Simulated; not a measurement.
# Alloy of GaN and ZnO (6 of 48 Ga sites, 6 of 48 N sites exchanged), 96 atoms

Aim: relax the alloy cell and compare the gap by PBEsol and r²SCAN.

Method: density functional theory, PAW datasets, plane waves.

### 1 Starting point

96 atoms (6 Zn, 42 Ga, 42 N, 6 O); a = 9.565 Å, b = 11.045 Å, c = 10.378 Å, α = 90.00°, β = 90.00°, γ = 90.00°. All atoms were shaken off their sites by about 0.02 Å along each axis; atoms next to an added one may be pushed further to make room.

Plan of the steps: (2) PBEsol cell relaxation at the single k point (¼, ¼, ¼), on 1 × NVIDIA H100 80GB HBM3 with 4 threads of AMD EPYC 7R13; (3) r²SCAN single point at the single k point (¼, ¼, ¼), on 1 × NVIDIA H100 80GB HBM3 with 4 threads of AMD EPYC 7R13.

### 2 PBEsol relaxation of the cell and the positions

Contents of in.yaml:

```yaml
crystal:
  lattice:
    - [9.565222, 0.000000, 0.000000]
    - [0.000000, 11.044967, 0.000000]
    - [0.000000, 0.000000, 10.378172]
  atoms:
    - { symbol: Zn, position: [0.162597, 0.082725, 0.250689] }
    - { symbol: Zn, position: [0.497668, 0.084261, 0.250025] }
    - { symbol: Zn, position: [0.333070, 0.834145, 0.249809] }
    - { symbol: Zn, position: [0.332707, 0.166396, 0.999716] }
    - { symbol: Zn, position: [0.164975, 0.914208, 0.001407] }
    - { symbol: Zn, position: [0.497483, 0.917089, 0.000367] }
    - { symbol: Ga, position: [0.168126, 0.080802, 0.750885] }
    - { symbol: Ga, position: [0.002705, 0.333230, 0.249894] }
    - { symbol: Ga, position: [0.999162, 0.336043, 0.751283] }
    - { symbol: Ga, position: [0.499033, 0.082205, 0.749877] }
    - { symbol: Ga, position: [0.333986, 0.334765, 0.250238] }
    - { symbol: Ga, position: [0.330713, 0.333746, 0.749325] }
    - { symbol: Ga, position: [0.165043, 0.582942, 0.251522] }
    - { symbol: Ga, position: [0.166918, 0.580767, 0.755187] }
    - { symbol: Ga, position: [0.001924, 0.830590, 0.251992] }
    - { symbol: Ga, position: [0.999504, 0.831238, 0.750745] }
    - { symbol: Ga, position: [0.829225, 0.087434, 0.251991] }
    - { symbol: Ga, position: [0.834611, 0.080590, 0.749826] }
    - { symbol: Ga, position: [0.667536, 0.334995, 0.252348] }
    - { symbol: Ga, position: [0.666716, 0.329351, 0.748029] }
    - { symbol: Ga, position: [0.500573, 0.584295, 0.251793] }
    - { symbol: Ga, position: [0.502355, 0.582539, 0.747240] }
    - { symbol: Ga, position: [0.332661, 0.835722, 0.749586] }
    - { symbol: Ga, position: [0.836971, 0.587881, 0.249709] }
    - { symbol: Ga, position: [0.830819, 0.582932, 0.751438] }
    - { symbol: Ga, position: [0.664287, 0.834526, 0.253025] }
    - { symbol: Ga, position: [0.665799, 0.838078, 0.751004] }
    - { symbol: Ga, position: [0.998999, 0.165566, 0.500056] }
    - { symbol: Ga, position: [0.999686, 0.168993, 0.000858] }
    - { symbol: Ga, position: [0.332512, 0.167799, 0.497599] }
    - { symbol: Ga, position: [0.168992, 0.417968, 0.500873] }
    - { symbol: Ga, position: [0.166524, 0.408404, 0.000200] }
    - { symbol: Ga, position: [0.997153, 0.664737, 0.500623] }
    - { symbol: Ga, position: [0.997480, 0.665713, 0.999132] }
    - { symbol: Ga, position: [0.666899, 0.166071, 0.504821] }
    - { symbol: Ga, position: [0.668745, 0.165098, 0.999099] }
    - { symbol: Ga, position: [0.501811, 0.417737, 0.500023] }
    - { symbol: Ga, position: [0.501741, 0.415378, 0.001139] }
    - { symbol: Ga, position: [0.333288, 0.667331, 0.496148] }
    - { symbol: Ga, position: [0.336513, 0.668127, 0.000670] }
    - { symbol: Ga, position: [0.168821, 0.919118, 0.500863] }
    - { symbol: Ga, position: [0.833413, 0.417479, 0.500419] }
    - { symbol: Ga, position: [0.834426, 0.419206, 0.002252] }
    - { symbol: Ga, position: [0.668076, 0.663023, 0.502820] }
    - { symbol: Ga, position: [0.666835, 0.668132, 0.000151] }
    - { symbol: Ga, position: [0.501241, 0.918178, 0.502338] }
    - { symbol: Ga, position: [0.830198, 0.916145, 0.498166] }
    - { symbol: Ga, position: [0.829140, 0.915949, 0.003779] }
    - { symbol: N, position: [0.002739, 0.166731, 0.183224] }
    - { symbol: N, position: [0.999405, 0.169279, 0.685414] }
    - { symbol: N, position: [0.331747, 0.167875, 0.190060] }
    - { symbol: N, position: [0.330751, 0.168387, 0.690606] }
    - { symbol: N, position: [0.165517, 0.417418, 0.188213] }
    - { symbol: N, position: [0.162663, 0.414808, 0.688773] }
    - { symbol: N, position: [0.997285, 0.667966, 0.188331] }
    - { symbol: N, position: [0.003335, 0.667453, 0.690785] }
    - { symbol: N, position: [0.669761, 0.169032, 0.188905] }
    - { symbol: N, position: [0.668008, 0.170858, 0.687527] }
    - { symbol: N, position: [0.499381, 0.418346, 0.190642] }
    - { symbol: N, position: [0.498790, 0.417608, 0.691269] }
    - { symbol: N, position: [0.332111, 0.671569, 0.186321] }
    - { symbol: N, position: [0.334855, 0.664314, 0.684233] }
    - { symbol: N, position: [0.164362, 0.919979, 0.185764] }
    - { symbol: N, position: [0.165048, 0.916047, 0.687473] }
    - { symbol: N, position: [0.834308, 0.418793, 0.190648] }
    - { symbol: N, position: [0.835001, 0.417477, 0.687644] }
    - { symbol: N, position: [0.669044, 0.669826, 0.186836] }
    - { symbol: N, position: [0.499834, 0.914434, 0.186713] }
    - { symbol: N, position: [0.830515, 0.920384, 0.190744] }
    - { symbol: N, position: [0.169313, 0.084178, 0.441860] }
    - { symbol: N, position: [0.166994, 0.081194, 0.936966] }
    - { symbol: N, position: [0.001216, 0.331964, 0.438863] }
    - { symbol: N, position: [0.998814, 0.333388, 0.937448] }
    - { symbol: N, position: [0.499741, 0.084089, 0.940708] }
    - { symbol: N, position: [0.331652, 0.331737, 0.439736] }
    - { symbol: N, position: [0.331149, 0.330307, 0.937028] }
    - { symbol: N, position: [0.167369, 0.585207, 0.439890] }
    - { symbol: N, position: [0.170569, 0.585147, 0.937553] }
    - { symbol: N, position: [0.999151, 0.834197, 0.436852] }
    - { symbol: N, position: [0.997303, 0.836073, 0.937159] }
    - { symbol: N, position: [0.835037, 0.082756, 0.936533] }
    - { symbol: N, position: [0.666891, 0.335116, 0.438958] }
    - { symbol: N, position: [0.665734, 0.331270, 0.942352] }
    - { symbol: N, position: [0.500611, 0.583922, 0.437792] }
    - { symbol: N, position: [0.497459, 0.581611, 0.939281] }
    - { symbol: N, position: [0.335055, 0.835677, 0.440693] }
    - { symbol: N, position: [0.334075, 0.836721, 0.938697] }
    - { symbol: N, position: [0.831655, 0.582321, 0.438902] }
    - { symbol: N, position: [0.831763, 0.581727, 0.943656] }
    - { symbol: N, position: [0.666155, 0.832959, 0.941770] }
    - { symbol: O, position: [0.671160, 0.665087, 0.687507] }
    - { symbol: O, position: [0.498926, 0.917053, 0.688012] }
    - { symbol: O, position: [0.832420, 0.919998, 0.688443] }
    - { symbol: O, position: [0.498692, 0.084437, 0.435875] }
    - { symbol: O, position: [0.835910, 0.080780, 0.437129] }
    - { symbol: O, position: [0.668060, 0.831360, 0.442345] }
  symmetry: { detect: false }
kpoints:
  mp_grid: { grid: [1, 1, 1], shift: [0.25, 0.25, 0.25] }
hamiltonian:
  xc: pbesol
scf:
  occupations: { method: fermi_dirac, width: 0.01 }
relax:
  f_tol: 0.03
  max_steps: 80
  escape_saddle: false
  adjacent_minimum: "off"
  cell: { fix: [alpha, beta, gamma] }
output:
  forces: true
  eigenvalues: true
  populations: true
```

The run is started by

```console
> dft run in.yaml --threads 4 --pin off --max-ram 42750MiB --runs-dir r --events-out ev --progress --plain --backend cuda --devices 0, --max-vram 37GiB
```

Log:

```text
Pseudopotentials: kind: paw
Functional definition: PBEsol
  exchange = pbesol_x
  correlation = pbesol_c
Crystal: 96 atoms, lattice volume = 1096.429 Å³
Basis set: ecut = 420 eV, 21449 PW (Γ), exchange–correlation on 128×150×144 points (8 copies of the dense FFT grid, shifted against one another)
Bands: 528, of which v1, the nominal top of the filled ones, is band 432 counted from 1 (431 counted from 0)
Symmetry: 1 space group operations
k-points: 1
Non-local potential: Zn, projectors of the file, l = 0: 2, l = 1: 2, l = 2: 3, l = 3: 1
Non-local potential: Ga, projectors of the file, l = 0: 2, l = 1: 2, l = 2: 3, l = 3: 1
Non-local potential: N, projectors of the file, l = 0: 2, l = 1: 2, l = 2: 1
Non-local potential: O, projectors of the file, l = 0: 2, l = 1: 2, l = 2: 1
PAW form: soft (Blöchl's): semilocal exchange-correlation on the pseudo side does not see the compensation charge
PAW frozen core: Zn, regenerated for the run's functional, and the local potential with it (the file was generated under x = pbe(κ = 0.804, μ = 0.2195149727645171), c = pbe(β = 0.06672455060314922))
PAW frozen core: Ga, regenerated for the run's functional, and the local potential with it (the file was generated under x = pbe(κ = 0.804, μ = 0.2195149727645171), c = pbe(β = 0.06672455060314922))
PAW frozen core: N, regenerated for the run's functional, and the local potential with it (the file was generated under x = pbe(κ = 0.804, μ = 0.2195149727645171), c = pbe(β = 0.06672455060314922))
PAW frozen core: O, regenerated for the run's functional, and the local potential with it (the file was generated under x = pbe(κ = 0.804, μ = 0.2195149727645171), c = pbe(β = 0.06672455060314922))
PAW one-centre angular grid: Zn, 590 points (default); XC on 64 Gauss nodes
PAW one-centre angular grid: Ga, 590 points (default); XC on 64 Gauss nodes
PAW one-centre angular grid: N, 110 points (default); XC on 64 Gauss nodes
PAW one-centre angular grid: O, 110 points (default); XC on 64 Gauss nodes
Initial density: superposition of atomic densities (neutral atoms: chi_scale 0, normalization atom), corrected by the library's trained network
Initial wavefunctions: pseudopotential atomic-orbital guess
Functional: x = pbesol(κ = 0.804, μ = 0.12345679012345678), c = pbesol(β = 0.046)
SCF iter   1: F=—  HF=-196198.269236 eV  |F-HF|=—  |Δ(HF+E_count)|=         —  Δρ=1.33e-2  dr2=1.80e0  ethr=1.77e-3  ⟨swp⟩=6.0  Hψ=1963  notcnv=0
preconditioner: auto → Resta (q_TF=auto, 2.622 Å⁻¹)  ε∞=5.3  [insulator: Δε(μ)=0.121 eV  Ē_g=15.838 eV  σ=0.010 eV  W_gap=1.00  n_scr=330 (ndim 8)  ℏωp=33.0 eV  f_vac=0.007  D(μ)=0.93/eV (n_scr^D=0)  ε∞_Penn≈5.3]
SCF iter   2: F=—  HF=-196197.842181 eV  |F-HF|=—  |Δ(HF+E_count)|=   4.27e-1  Δρ=5.09e-3  dr2=3.22e-1  ethr=2.08e-4  ⟨swp⟩=3.0  Hψ=1043  notcnv=0  defer=91
SCF iter   3: F=—  HF=-196197.762699 eV  |F-HF|=—  |Δ(HF+E_count)|=   7.95e-2  Δρ=1.23e-3  dr2=1.43e-2  ethr=3.73e-5  ⟨swp⟩=2.0  Hψ=869  notcnv=0  defer=91
SCF iter   4: F=—  HF=-196197.760177 eV  |F-HF|=—  |Δ(HF+E_count)|=   2.52e-3  Δρ=5.42e-4  dr2=3.81e-3  ethr=1.65e-6  ⟨swp⟩=2.0  Hψ=865  notcnv=0  defer=91
SCF iter   5: F=—  HF=-196197.756965 eV  |F-HF|=—  |Δ(HF+E_count)|=   3.21e-3  Δρ=2.14e-4  dr2=6.31e-4  ethr=4.41e-7  ⟨swp⟩=2.0  Hψ=585  notcnv=0  defer=91
SCF iter   6: F=—  HF=-196197.756861 eV  |F-HF|=—  |Δ(HF+E_count)|=   1.05e-4  Δρ=8.43e-5  dr2=1.11e-4  ethr=7.31e-8  ⟨swp⟩=2.0  Hψ=861  notcnv=0  defer=91
SCF iter   7: F=—  HF=-196197.759550 eV  |F-HF|=—  |Δ(HF+E_count)|=   2.69e-3  Δρ=2.53e-5  dr2=7.85e-6  ethr=1.28e-8  ⟨swp⟩=2.0  Hψ=847  notcnv=0  defer=91
SCF iter   8: F=—  HF=-196197.759116 eV  |F-HF|=—  |Δ(HF+E_count)|=   4.34e-4  Δρ=1.27e-5  dr2=1.30e-6  ethr=9.08e-10  ⟨swp⟩=2.0  Hψ=864  notcnv=0  defer=91
SCF iter   9: F=—  HF=-196197.759116 eV  |F-HF|=—  |Δ(HF+E_count)|=   3.72e-8  Δρ=5.02e-6  dr2=2.35e-7  ethr=1.51e-10  ⟨swp⟩=2.0  Hψ=856  notcnv=0  defer=91
SCF iter  10: F=-196197.759116 eV  HF=-196197.759116 eV  |F-HF|=2.39e-9  |Δ(HF+E_count)|=   2.90e-8  Δρ=1.62e-6  dr2=2.96e-8  ethr=1.16e-11  ⟨swp⟩=11.0  Hψ=2583  notcnv=0
SCF 1 converged in 10 iterations: F = -196197.759116 eV  dr2 = 2.96e-8
relax step   1: F+E_penalty+E_count = -196197.75911634 eV  Δ(F+E_penalty+E_count) = +0.000e0 eV  max|allowed force component| = 3.115e0 eV/Å  Δτ_max = 0.0000 Å  P = +1.788 GPa  Ω = 1096.429 Å³  fix = [alpha, beta, gamma]  reactions: alpha -0.123, beta +0.002, gamma -0.241 GPa/rad  (10 SCF iters, dr2 threshold 1.00e-7 eV, accepted)
[... from here on, the SCF cycles and remarks between the steps are left out ...]
relax step   2: F+E_penalty+E_count = -196201.66919101 eV  Δ(F+E_penalty+E_count) = -3.910e0 eV  max|allowed force component| = 1.766e0 eV/Å  Δτ_max = 0.1000 Å  P = +0.545 GPa  Ω = 1101.546 Å³  energy of the carried Pulay correction = -1.753e-2 eV  fix = [alpha, beta, gamma]  reactions: alpha -0.082, beta +0.125, gamma -0.099 GPa/rad  (8 SCF iters, dr2 threshold 9.60e-6 eV, accepted)
relax step   3: F+E_penalty+E_count = -196203.88915462 eV  Δ(F+E_penalty+E_count) = -2.220e0 eV  max|allowed force component| = 1.235e0 eV/Å  Δτ_max = 0.2000 Å  P = +0.398 GPa  Ω = 1103.348 Å³  energy of the carried Pulay correction = -2.368e-2 eV  fix = [alpha, beta, gamma]  reactions: alpha +0.040, beta +0.168, gamma -0.034 GPa/rad  (8 SCF iters, dr2 threshold 9.60e-6 eV, accepted)
relax step   4: F+E_penalty+E_count = -196204.25422239 eV  Δ(F+E_penalty+E_count) = -3.651e-1 eV  max|allowed force component| = 6.142e-1 eV/Å  Δτ_max = 0.1740 Å  P = -0.232 GPa  Ω = 1109.507 Å³  energy of the carried Pulay correction = -4.464e-2 eV  fix = [alpha, beta, gamma]  reactions: alpha +0.035, beta +0.128, gamma +0.107 GPa/rad  (7 SCF iters, dr2 threshold 9.60e-6 eV, accepted)
relax step   5: F+E_penalty+E_count = -196204.35200218 eV  Δ(F+E_penalty+E_count) = -9.778e-2 eV  max|allowed force component| = 1.506e-1 eV/Å  Δτ_max = 0.0713 Å  P = -0.028 GPa  Ω = 1107.544 Å³  energy of the carried Pulay correction = -3.797e-2 eV  fix = [alpha, beta, gamma]  reactions: alpha +0.010, beta +0.111, gamma -0.007 GPa/rad  (6 SCF iters, dr2 threshold 9.60e-6 eV, accepted)
relax step   6: F+E_penalty+E_count = -196204.36469324 eV  Δ(F+E_penalty+E_count) = -1.269e-2 eV  max|allowed force component| = 5.312e-2 eV/Å  Δτ_max = 0.0407 Å  P = +0.005 GPa  Ω = 1107.677 Å³  energy of the carried Pulay correction = -3.843e-2 eV  fix = [alpha, beta, gamma]  reactions: alpha +0.027, beta +0.108, gamma +0.022 GPa/rad  (6 SCF iters, dr2 threshold 1.42e-6 eV, accepted)
relax step   7: F+E_penalty+E_count = -196204.36688034 eV  Δ(F+E_penalty+E_count) = -2.187e-3 eV  max|allowed force component| = 2.040e-2 eV/Å  Δτ_max = 0.0133 Å  P = +0.007 GPa  Ω = 1107.658 Å³  energy of the carried Pulay correction = -3.836e-2 eV  fix = [alpha, beta, gamma]  reactions: alpha +0.023, beta +0.108, gamma +0.022 GPa/rad  (6 SCF iters, dr2 threshold 1.76e-7 eV, accepted)
relax step   8: F+E_penalty+E_count = -196204.40856837 eV  Δ(F+E_penalty+E_count) = -4.169e-2 eV  max|allowed force component| = 2.008e-2 eV/Å  Δτ_max = 0.0000 Å  P = +0.058 GPa  Ω = 1107.658 Å³  fix = [alpha, beta, gamma]  reactions: alpha +0.026, beta +0.104, gamma +0.025 GPa/rad  stress off target by 6.86e-2 GPa on what of the cell is left free  SCF on the basis re-selected at this cell (its en [...]
relax step   9: F+E_penalty+E_count = -196204.40754314 eV  Δ(F+E_penalty+E_count) = +1.025e-3 eV  max|allowed force component| = 9.807e-3 eV/Å  Δτ_max = 0.0051 Å  P = +0.003 GPa  Ω = 1108.054 Å³  energy of the carried Pulay correction = -1.342e-3 eV  fix = [alpha, beta, gamma]  reactions: alpha +0.022, beta +0.105, gamma +0.023 GPa/rad  (7 SCF iters, dr2 threshold 1.18e-8 eV, accepted)
relax step  10: F+E_penalty+E_count = -196204.40864937 eV  Δ(F+E_penalty+E_count) = -1.106e-3 eV  max|allowed force component| = 9.763e-3 eV/Å  Δτ_max = 0.0000 Å  P = +0.003 GPa  Ω = 1108.054 Å³  fix = [alpha, beta, gamma]  reactions: alpha +0.022, beta +0.105, gamma +0.023 GPa/rad  stress off target by 6.86e-3 GPa on what of the cell is left free  SCF on the basis re-selected at this cell (its en [...]
SCF converged after 8 iterations
Free energy (F): -196204.408649 eV
Harris-Foulkes:  -196204.408649 eV  (|F-HF|=0.00e0)
Internal energy: -196204.408649 eV  (E = F + TS)
E sigma→0 (E₀):  -196204.408649 eV
Fermi energy:    10.745808 eV
--- Per-component energies (eV) ---
  E_band       = -251.496753
  E_kinetic    = 12181.696781
  E_local      = -94390.063004  (includes V_loc(G=0)·N_el)
  E_nonlocal   = 23965.348135
  E_hartree    = 42718.567586
  E_xc         = -6608.004089
  E_vxc        = -6490.058535  (∫ρ·V_xc dr)
  E_paw        = -98853.730339  (= ΣΔE_a)
  E_vpaw       = -20955.568435  (= ΣTr[D̂ρ^β])
  E_aug_tail   = 0.013094  (compensation charges beyond the density's cutoff)
  E_ewald      = -75260.657891
  E_core_change = 42.421076  (= ΣΔE_core)
  E_smearing   = -0.000000  (= −TS)
  E_closure    = 0.000000  (closes the sum)
  Σ components = -196204.408649   (vs F -196204.408649, Δ=0.00e0)
--- Forces (eV/Å), atoms counted from 1 ---
  atom   1  Zn     0.00089588    -0.00142380    -0.00132619
  atom   2  Zn     0.00047914     0.00011028     0.00727185
  atom   3  Zn     0.00010030     0.00161895     0.00445179
[... 47 atoms left out ...]
  atom  51  N      0.00085467    -0.00507778    -0.00270802
[... 6 atoms left out ...]
  atom  58  N     -0.00135234    -0.00133522    -0.00495811
[... 9 atoms left out ...]
  atom  68  N     -0.00026004     0.00467020    -0.00177247
[... 1 atom left out ...]
  atom  70  N     -0.00235125     0.00266603    -0.00335226
[... 16 atoms left out ...]
  atom  87  N      0.00025458     0.00091618     0.00465450
[... 6 atoms left out ...]
  atom  94  O      0.00013268     0.00526587     0.00976318
[... 2 atoms left out ...]
  max |Σ_I F_I| component: 4.10e-6 eV/Å
--- Stress (GPa, compression-positive) ---
        0.002033      -0.023349      -0.105320
       -0.023349       0.001471      -0.022441
       -0.105320      -0.022441       0.006859
  P = ⅓ Tr σ = 0.0035 GPa (0.035 kbar)
--- Band table (eV) ---
  k-point 0: bands = [... 420 lower levels ..., "8.8337", "8.8872", "9.1337", "9.2781", "9.3001", "9.4278", "9.5372", "9.5970", "9.6999", "9.8609", "10.0935", "10.2127", "11.2789", "12.1316", "12.2909", "12.5709", "12.8112", "12.9780", "13.1764", "13.2357", "13.4034", "13.4569", "13.5658", "13.6428", ... 84 higher levels ...]
--- Relaxed structure (8 steps of the walk, 8 accepted, 2 SCFs on fresh bases) ---
  F+E_penalty+E_count = -196204.40864937 eV   max|allowed force component| = 9.763e-3 eV/Å   (the final SCF, on the basis selected at the relaxed cell)
  cell:  # Å, volume = 1108.0540 Å³
    - [9.612109965565095, 9.042619286215565e-112, -1.005161453222756e-143]
    - [1.0441517364658599e-111, 11.087735988402985, 5.220758682329299e-112]
    - [-1.0905903124167652e-143, 4.905576592099083e-112, 10.396791122700558]
  atoms:
    - { symbol: Zn, position: [0.16958844311945306, 0.08150847378433597, 0.24593150509090397] }
    - { symbol: Zn, position: [0.49437825134362373, 0.08476246750134234, 0.22837480825083653] }
[... 94 atoms left out; the next input holds them all, rounded ...]
--- Löwdin populations: 96 sites ---
  site symbol       q [e]
     0     Zn     10.5405
     1     Zn     10.5667
[... 94 atoms left out ...]
  spilling = 0.003211 (of n_electrons = 864.000000)
```

It took 21 s on 1 × NVIDIA H100 80GB HBM3 with 4 threads of AMD EPYC 7R13, shared host; peak host memory 1.7 GiB.

Recorded steps of the relaxation (solves on a freshly chosen basis count as rows, and their energies jump a little):

```csv
accepted step,energy change (eV),largest force component (eV/Å),SCF cycles,pressure (GPa)
1,0.000,3.115,10,1.79
2,-3.910,1.766,8,0.54
3,-6.130,1.235,8,0.40
4,-6.495,0.614,7,-0.23
5,-6.593,0.151,6,-0.03
6,-6.606,0.053,6,0.00
7,-6.608,0.020,6,0.01
8,-6.649,0.020,7,0.06
9,-6.648,0.010,7,0.00
10,-6.650,0.010,8,0.00
```

Largest shifts, less the median shift:

```csv
atom,shift (Å),dx,dy,dz
Ga26,0.275,0.007,0.005,-0.275
O94,0.235,0.055,-0.013,0.228
Zn2,0.226,-0.027,0.012,-0.224
Ga17,0.213,0.050,-0.019,-0.206
N68,0.193,0.028,0.000,0.191
Ga18,0.178,0.000,0.155,0.087
Ga46,0.175,-0.085,-0.024,-0.151
Ga22,0.165,-0.122,-0.054,0.097
```

|  | before | after | change |
| --- | --- | --- | --- |
| a (Å) | 9.565 | 9.612 | +0.49 % |
| b (Å) | 11.045 | 11.088 | +0.39 % |
| c (Å) | 10.378 | 10.397 | +0.18 % |
| volume (Å³/atom) | 11.421 | 11.542 | +1.06 % |

Bond lengths by pair after relaxation (within a distance cut, which drops stretched bonds):

```csv
pair,count,mean (Å),spread (Å),least,most
Ga–N,145,1.938,0.041,1.805,2.030
Ga–O,22,2.024,0.093,1.884,2.191
N–Zn,23,2.003,0.064,1.885,2.116
```

Top filled level 10.213 eV, lowest empty level 11.279 eV: 1.07 eV apart at the single k point (¼, ¼, ¼). This point lies off Γ, so the spacing can exceed the gap by much.

(Part 1 of 2 ends here.)
